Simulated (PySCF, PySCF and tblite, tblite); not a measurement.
# C₅H₈O₂: a path driven as ring inversion, and NMR exchange, part 2 of 2

PySCF and tblite. Atoms count from 0.

### 11 Single-point energy, saddle of leg 1: BHandHLYP/pcSseg-1

What the job is given:

```
{"job": {"kind": "sp", "xc": "BHandHLYP", "basis": "pcSseg-1", "pop": false}, "charge": 0, "multiplicity": 1}
O      2.518538     0.459946    -0.203901
C      1.362221     0.265178     0.079995
C      0.720406    -1.094213    -0.068219
C     -0.803544    -1.086194    -0.276850
C     -1.336269     0.343899    -0.338118
O     -0.866187     1.087165     0.764502
C      0.500222     1.382623     0.635700
H      0.967613    -1.626304     0.855286
H      1.235977    -1.615810    -0.876509
H     -1.063697    -1.608792    -1.197321
H     -1.292902    -1.598737     0.552068
H     -2.425625     0.356029    -0.270932
H     -1.030042     0.828690    -1.277127
H      0.646801     2.263481    -0.012362
H      0.866489     1.643041     1.633789
```

Standard output:

```text
coarse grid: 12568 points
cycle   1  E = -345.3179867623  dE =  1.321e+00  |g| = 9.118e-01  |ddm| = 3.399e+00
cycle   2  E = -345.1519750700  dE =  1.660e-01  |g| = 1.358e+00  |ddm| = 1.788e+00
cycle   3  E = -345.4810098218  dE = -3.290e-01  |g| = 1.133e-01  |ddm| = 1.204e+00
cycle   4  E = -345.4828323579  dE = -1.823e-03  |g| = 7.492e-02  |ddm| = 1.341e-01
cycle   5  E = -345.4838276186  dE = -9.953e-04  |g| = 9.717e-03  |ddm| = 6.322e-02
cycle   6  E = -345.4838500445  dE = -2.243e-05  |g| = 4.177e-03  |ddm| = 1.226e-02
cycle   7  E = -345.4838542564  dE = -4.212e-06  |g| = 1.131e-03  |ddm| = 5.403e-03
final grid: 121432 points
cycle   8  E = -345.5348373643  dE = -1.839e-05  |g| = 4.036e-03  |ddm| = 1.508e-02
cycle   9  E = -345.5348364286  dE =  9.357e-07  |g| = 4.776e-03  |ddm| = 5.659e-03
cycle  10  E = -345.5348408618  dE = -4.433e-06  |g| = 6.672e-04  |ddm| = 3.517e-03
cycle  11  E = -345.5348409394  dE = -7.758e-08  |g| = 1.956e-04  |ddm| = 5.247e-04
cycle  12  E = -345.5348409460  dE = -6.623e-09  |g| = 6.212e-05  |ddm| = 2.267e-04
cycle  13  E = -345.5348409467  dE = -7.607e-10  |g| = 1.635e-05  |ddm| = 6.167e-05
converged SCF energy = -345.5348409467
```

It took 6.9 s on 1 thread of INTEL XEON PLATINUM 8581C at 2.30GHz, shared host; peak memory 0.59 GiB.

In short: HOMO -8.51 eV, LUMO 0.54 eV; dipole 2.58 D.

**Single-point energy, minimum 1: BHandHLYP/pcSseg-1**

What the job is given:

```
{"job": {"kind": "sp", "xc": "BHandHLYP", "basis": "pcSseg-1", "pop": false}, "charge": 0, "multiplicity": 1}
O      2.617071     0.211588    -0.171498
C      1.448131     0.150425     0.106674
C      0.641624    -1.120610     0.185290
C     -0.653845    -0.919506    -0.606556
C     -1.436874     0.278563    -0.033817
O     -0.677204     1.038565     0.882474
C      0.593816     1.374669     0.391055
H      0.400426    -1.294998     1.237093
H      1.219542    -1.962782    -0.193961
H     -0.401751    -0.740672    -1.653373
H     -1.260533    -1.823629    -0.559683
H     -2.305202    -0.053272     0.538669
H     -1.786457     0.927030    -0.851684
H      0.523475     1.972379    -0.532971
H      1.073578     1.991538     1.154792
```

Standard output:

```text
coarse grid: 12568 points
cycle   1  E = -345.3234671335  dE =  1.321e+00  |g| = 8.992e-01  |ddm| = 3.378e+00
cycle   2  E = -345.1682345141  dE =  1.552e-01  |g| = 1.327e+00  |ddm| = 1.770e+00
cycle   3  E = -345.4817665244  dE = -3.135e-01  |g| = 1.112e-01  |ddm| = 1.185e+00
cycle   4  E = -345.4835333229  dE = -1.767e-03  |g| = 7.370e-02  |ddm| = 1.350e-01
cycle   5  E = -345.4844977477  dE = -9.644e-04  |g| = 9.845e-03  |ddm| = 6.406e-02
cycle   6  E = -345.4845204326  dE = -2.268e-05  |g| = 4.167e-03  |ddm| = 1.256e-02
cycle   7  E = -345.4845246011  dE = -4.168e-06  |g| = 1.130e-03  |ddm| = 5.512e-03
final grid: 121432 points
cycle   8  E = -345.5361630024  dE = -1.930e-05  |g| = 3.851e-03  |ddm| = 1.345e-02
cycle   9  E = -345.5361619079  dE =  1.095e-06  |g| = 4.723e-03  |ddm| = 5.677e-03
cycle  10  E = -345.5361662442  dE = -4.336e-06  |g| = 6.366e-04  |ddm| = 3.500e-03
cycle  11  E = -345.5361663159  dE = -7.166e-08  |g| = 1.963e-04  |ddm| = 5.136e-04
cycle  12  E = -345.5361663229  dE = -6.971e-09  |g| = 5.843e-05  |ddm| = 2.301e-04
cycle  13  E = -345.5361663235  dE = -6.694e-10  |g| = 1.717e-05  |ddm| = 6.059e-05
converged SCF energy = -345.5361663235
```

Run time: 6.8 s. Hardware: 1 thread of INTEL XEON PLATINUM 8581C at 2.30GHz, shared host; peak memory 0.59 GiB.

Key values: HOMO -8.47 eV, LUMO 0.68 eV; dipole 2.86 D.

### 12 Barriers, rates and exchange

What the job is given:

```
{"job": {"smiles": "O=C1CCCOC1", "charge": 0, "mult": 1, "motion": "ring", "what": "6-membered ring", "atoms": [1, 2, 3, 4, 5, 6], "ring": [1, 2, 3, 4, 5, 6], "study": "path", "level": {"kind": "nmr", "xc": "BHandHLYP", "basis": "pcSseg-1"}, "fields": [200, 270, 400], "first": 0, "seed": 749, "kind": "path"}, "charge": 0, "multiplicity": 1}
O      2.424149     0.060241     1.034303
C      1.343629     0.123936     0.507747
C      0.744784    -1.009199    -0.293467
C     -0.773575    -1.078137    -0.133098
C     -1.369894     0.310320    -0.346936
O     -0.874305     1.221635     0.606793
C      0.517151     1.402668     0.521657
H      1.224702    -1.946781    -0.008425
H      0.994604    -0.811456    -1.341269
H     -1.198904    -1.785127    -0.846258
H     -1.019761    -1.413224     0.875963
H     -2.452109     0.299494    -0.203681
H     -1.147692     0.666637    -1.365309
H      0.778816     1.946822    -0.405240
H      0.803992     2.020161     1.375306
```

Standard output:

```text
stationary points (kcal/mol above the start)
  n  kind          group   xTB      DFT    lowest mode
  0  minimum      C1       0.00     0.00      80.3
  1  saddle       C1       2.24     2.44     -92.0
  2  intermediate C1       0.85     1.47      53.2
  3  saddle       C1       2.56     4.22     -72.0
  4  minimum      C1      -0.00     0.00      80.3

GFN2-xTB energies: T/K, barrier G, reaction G (kcal/mol), k forward, k back (1/s)
 150.00     2.22    -0.00   2.33e+09   2.29e+09
 200.00     2.28    -0.00   1.62e+10    1.6e+10
 250.00     2.36    -0.00   5.22e+10   5.17e+10
 298.15     2.45    -0.00   1.12e+11   1.11e+11
 350.00     2.55    -0.00   2.03e+11   2.02e+11
 400.00     2.67    -0.00   3.12e+11    3.1e+11
 500.00     2.93    -0.00   5.72e+11   5.69e+11

BHandHLYP/pcSseg-1 + D3(BJ) energies: T/K, barrier G, reaction G (kcal/mol), k forward, k back (1/s)
 150.00     3.87    -0.00   1.42e+07    1.4e+07
 200.00     3.93    -0.00   4.12e+08   4.08e+08
 250.00     4.01    -0.00   3.12e+09   3.09e+09
 298.15     4.10    -0.00   1.15e+10   1.14e+10
 350.00     4.21    -0.00   3.12e+10    3.1e+10
 400.00     4.32    -0.00   6.37e+10   6.34e+10
 500.00     4.58    -0.00   1.71e+11   1.71e+11
```

Barriers by level (kcal/mol; entropies in cal/(mol K)). Zero-point and thermal terms come from xTB in every row. ΔG‡ leaves symmetry out; the rate counts equivalent paths (a factor of 2) and all 2 saddles; effective ΔG‡, where given, is the barrier that would give that rate by Eyring's equation alone:

```csv
level,ΔE‡,with zero-point,ΔH‡,ΔS‡,ΔG‡ (298 K),ΔE of reaction,k at 298 K (1/s),effective ΔG‡
GFN2-xTB,2.56,2.14,1.77,-2.3,2.45,0.00,1.1e+11,2.38
BHandHLYP/pcSseg-1 + D3(BJ),4.22,3.79,3.43,-2.3,4.10,0.00,1.2e+10,3.73
```

Sites that the driver pairs across this motion, and where their lines would merge (no couplings; faster rotations, inversion at nitrogen or exchange between molecules can average them sooner):

```csv
nucleus,sites: shielding (ppm),proton frequency (MHz),spread (Hz),coalescence (K),lines at 298 K
1H,H11: 27.77; H12: 28.39,200,125,83,1
1H,H11: 27.77; H12: 28.39,270,169,84,1
1H,H11: 27.77; H12: 28.39,400,250,85,1
1H,H13: 28.04; H14: 27.59,200,89,82,1
1H,H13: 28.04; H14: 27.59,270,120,83,1
1H,H13: 28.04; H14: 27.59,400,177,84,1
1H,H7: 29.35; H8: 29.71,200,72,81,1
1H,H7: 29.35; H8: 29.71,270,98,82,1
1H,H7: 29.35; H8: 29.71,400,145,83,1
1H,H9: 30.19; H10: 29.86,200,65,80,1
1H,H9: 30.19; H10: 29.86,270,88,82,1
1H,H9: 30.19; H10: 29.86,400,131,83,1
```

### 13 Summary of results

What follows sums up all 2 parts.

```
                             quantity                              value
barrier (BHandHLYP/pcSseg-1 + D3(BJ))   ΔE‡ 4.2, ΔG‡(298 K) 4.1 kcal/mol
                   barrier (GFN2-xTB)                   ΔE‡ 2.6 kcal/mol
                        rate at 298 K                        1.2e+10 s⁻¹
                      end of the path  the start, renumbered or mirrored
                coalescence of 1H H11                    85 K at 400 MHz
```

In words: DFT puts the top 4.2 kcal/mol above the start (xTB: 2.6); the rate from the DFT barrier is 1.2e+10 s⁻¹ at 298 K. An error of 1.4 kcal/mol changes that rate tenfold. The 1H lines of H11 and its partners, 250 Hz apart at 400 MHz, merge at 85 K, so by this path alone the exchange at 298 K is fast for them; other paths were not followed.

Hardware for the timed runs behind this: one thread of Intel Xeon Platinum 8581C. The machines were shared with other jobs.
